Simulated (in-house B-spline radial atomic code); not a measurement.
**Np⁸⁺: excited configurations in jj coupling**

Aim: the energies of several excited configurations of Np⁸⁺ above a reference configuration, each from its own self-consistent run.

Program: in-house B-spline radial atomic code version 1. Level of theory: Dirac-Hartree-Fock, average of configuration, Fermi nucleus, basis-set limit. These are calculated values, not measurements, unless marked.

### 1 The system

| Quantity | Value |
| --- | --- |
| element | neptunium (Z = 93) |
| charge | +8 |
| electrons | 85 |
| configuration | 1s2 2s2 2p6 3s2 3p6 3d10 4s2 4p6 4d10 4f14 5s2 5p6 5d10 5f-1 6s2 6p-2 6p+2 |
| Hamiltonian | Dirac-Coulomb |
| nucleus | Fermi, rms radius 5.744 fm |

In configurations, a minus sign after the shell means j = l − 1/2 and a plus sign j = l + 1/2; the count of electrons follows.

Settings of the run:

```ini
Z = 93
electrons = 85.0
configuration = 1s2 2s2 2p6 3s2 3p6 3d10 4s2 4p6 4d10 4f14 5s2 5p6 5d10 5f-1 6s2 6p-2 6p+2
hamiltonian = dirac
method = hf
spin_polarised = False
nucleus = fermi
rms_radius = 5.743554869145866
mass_number = 237
atomic_mass = 237.04817164
speed_of_light = 137.035999084
```

The reference is known from an earlier run: -28833.332627 hartree in all. Up to eight levels, counted from the top:

```csv
orbital,occupation,energy (eV),<r> (bohr)
5p1/2,2,-398.54,0.6799
5p3/2,4,-337.16,0.7535
5d3/2,4,-231.68,0.8335
5d5/2,6,-220.80,0.8565
6s1/2,2,-155.64,1.351
6p1/2,2,-131.93,1.449
6p3/2,2,-118.00,1.592
5f5/2,1,-113.04,1.116
```

### 2 Run with 1s2 2s2 2p6 3s2 3p6 3d10 4s2 4p6 4d10 4f-5 4f+8 5s2 5p6 5d10 5f-1 6s2 6p-2 6p+2 7p+1

Settings of the run:

```ini
Z = 93
electrons = 85.0
configuration = 1s2 2s2 2p6 3s2 3p6 3d10 4s2 4p6 4d10 4f-5 4f+8 5s2 5p6 5d10 5f-1 6s2 6p-2 6p+2 7p+1
hamiltonian = dirac
method = hf
spin_polarised = False
nucleus = fermi
rms_radius = 5.743554869145866
mass_number = 237
atomic_mass = 237.04817164
speed_of_light = 137.035999084
```

### 3 Run with 1s2 2s2 2p6 3s2 3p6 3d10 4s2 4p6 4d10 4f-6 4f+7 5s2 5p6 5d10 5f+1 6s2 6p-2 6p+2 9d+1

Settings of the run:

```ini
Z = 93
electrons = 85.0
configuration = 1s2 2s2 2p6 3s2 3p6 3d10 4s2 4p6 4d10 4f-6 4f+7 5s2 5p6 5d10 5f+1 6s2 6p-2 6p+2 9d+1
hamiltonian = dirac
method = hf
spin_polarised = False
nucleus = fermi
rms_radius = 5.743554869145866
mass_number = 237
atomic_mass = 237.04817164
speed_of_light = 137.035999084
```

### 4 Run with 1s2 2s2 2p6 3s2 3p6 3d10 4s2 4p6 4d10 4f14 5s2 5p6 5d-3 5d+6 5f-1 6s2 6p-1 6p+4

Settings of the run:

```ini
Z = 93
electrons = 85.0
configuration = 1s2 2s2 2p6 3s2 3p6 3d10 4s2 4p6 4d10 4f14 5s2 5p6 5d-3 5d+6 5f-1 6s2 6p-1 6p+4
hamiltonian = dirac
method = hf
spin_polarised = False
nucleus = fermi
rms_radius = 5.743554869145866
mass_number = 237
atomic_mass = 237.04817164
speed_of_light = 137.035999084
```

### 5 Run with 1s2 2s2 2p6 3s2 3p6 3d10 4s2 4p6 4d10 4f14 5s2 5p6 5d-3 5d+6 5f-1 6s2 6p-1 6p+3 9d+1

Settings of the run:

```ini
Z = 93
electrons = 85.0
configuration = 1s2 2s2 2p6 3s2 3p6 3d10 4s2 4p6 4d10 4f14 5s2 5p6 5d-3 5d+6 5f-1 6s2 6p-1 6p+3 9d+1
hamiltonian = dirac
method = hf
spin_polarised = False
nucleus = fermi
rms_radius = 5.743554869145866
mass_number = 237
atomic_mass = 237.04817164
speed_of_light = 137.035999084
```

### 6 Run with 1s2 2s2 2p6 3s2 3p6 3d10 4s2 4p6 4d10 4f14 5s2 5p6 5d10 6s2 6p-1 6p+4

Settings of the run:

```ini
Z = 93
electrons = 85.0
configuration = 1s2 2s2 2p6 3s2 3p6 3d10 4s2 4p6 4d10 4f14 5s2 5p6 5d10 6s2 6p-1 6p+4
hamiltonian = dirac
method = hf
spin_polarised = False
nucleus = fermi
rms_radius = 5.743554869145866
mass_number = 237
atomic_mass = 237.04817164
speed_of_light = 137.035999084
```

### 7 Run with 1s2 2s2 2p6 3s2 3p6 3d10 4s2 4p6 4d10 4f14 5s2 5p6 5d10 5f+1 6s2 6p-2 6p+1 10d+1

Settings of the run:

```ini
Z = 93
electrons = 85.0
configuration = 1s2 2s2 2p6 3s2 3p6 3d10 4s2 4p6 4d10 4f14 5s2 5p6 5d10 5f+1 6s2 6p-2 6p+1 10d+1
hamiltonian = dirac
method = hf
spin_polarised = False
nucleus = fermi
rms_radius = 5.743554869145866
mass_number = 237
atomic_mass = 237.04817164
speed_of_light = 137.035999084
```

How far above the reference does each configuration lie (order and size, in eV)?

As calculated:

| net move | configuration | energy above the reference (eV) | with Breit, QED, recoil (eV) | largest <r> (bohr) |
| --- | --- | --- | --- | --- |
| 5f5/2, 6p1/2 → 2×6p3/2 | 1s2 2s2 2p6 3s2 3p6 3d10 4s2 4p6 4d10 4f14 5s2 5p6 5d10 6s2 6p-1 6p+4 | 6.189 | 6.265 | 1.58 |
| 5f5/2, 6p3/2 → 10d5/2, 5f7/2 | 1s2 2s2 2p6 3s2 3p6 3d10 4s2 4p6 4d10 4f14 5s2 5p6 5d10 5f+1 6s2 6p-2 6p+1 10d+1 | 100.91 | 100.80 | 9.72 |
| 5d3/2, 6p1/2 → 2×6p3/2 | 1s2 2s2 2p6 3s2 3p6 3d10 4s2 4p6 4d10 4f14 5s2 5p6 5d-3 5d+6 5f-1 6s2 6p-1 6p+4 | 123.12 | 122.96 | 1.57 |
| 5d3/2, 6p1/2 → 6p3/2, 9d5/2 | 1s2 2s2 2p6 3s2 3p6 3d10 4s2 4p6 4d10 4f14 5s2 5p6 5d-3 5d+6 5f-1 6s2 6p-1 6p+3 9d+1 | 219.02 | 218.78 | 7.23 |
| 4f5/2 → 7p3/2 | 1s2 2s2 2p6 3s2 3p6 3d10 4s2 4p6 4d10 4f-5 4f+8 5s2 5p6 5d10 5f-1 6s2 6p-2 6p+2 7p+1 | 473.25 | 473.53 | 2.88 |
| 4f7/2, 5f5/2 → 5f7/2, 9d5/2 | 1s2 2s2 2p6 3s2 3p6 3d10 4s2 4p6 4d10 4f-6 4f+7 5s2 5p6 5d10 5f+1 6s2 6p-2 6p+2 9d+1 | 502.54 | 503.03 | 7.22 |

**Reading.** The energies run from 6.189 eV (5f5/2, 6p1/2 → 2×6p3/2) to 502.54 eV (4f7/2, 5f5/2 → 5f7/2, 9d5/2). Koopmans' estimate of the ionisation threshold is 113.04 eV; 4 configurations exceed it by over 2 % and could autoionise. Two partly filled shells share a symmetry and can mix in the average, which may lower the energy, for: 4f5/2 → 7p3/2; 4f7/2, 5f5/2 → 5f7/2, 9d5/2. These are averages over configurations, without correlation, not spectroscopic levels.

Timing: 7 timed runs behind this took 1.4 to 1.9 s of wall time each (median 1.7 s), on one thread (processor not recorded).
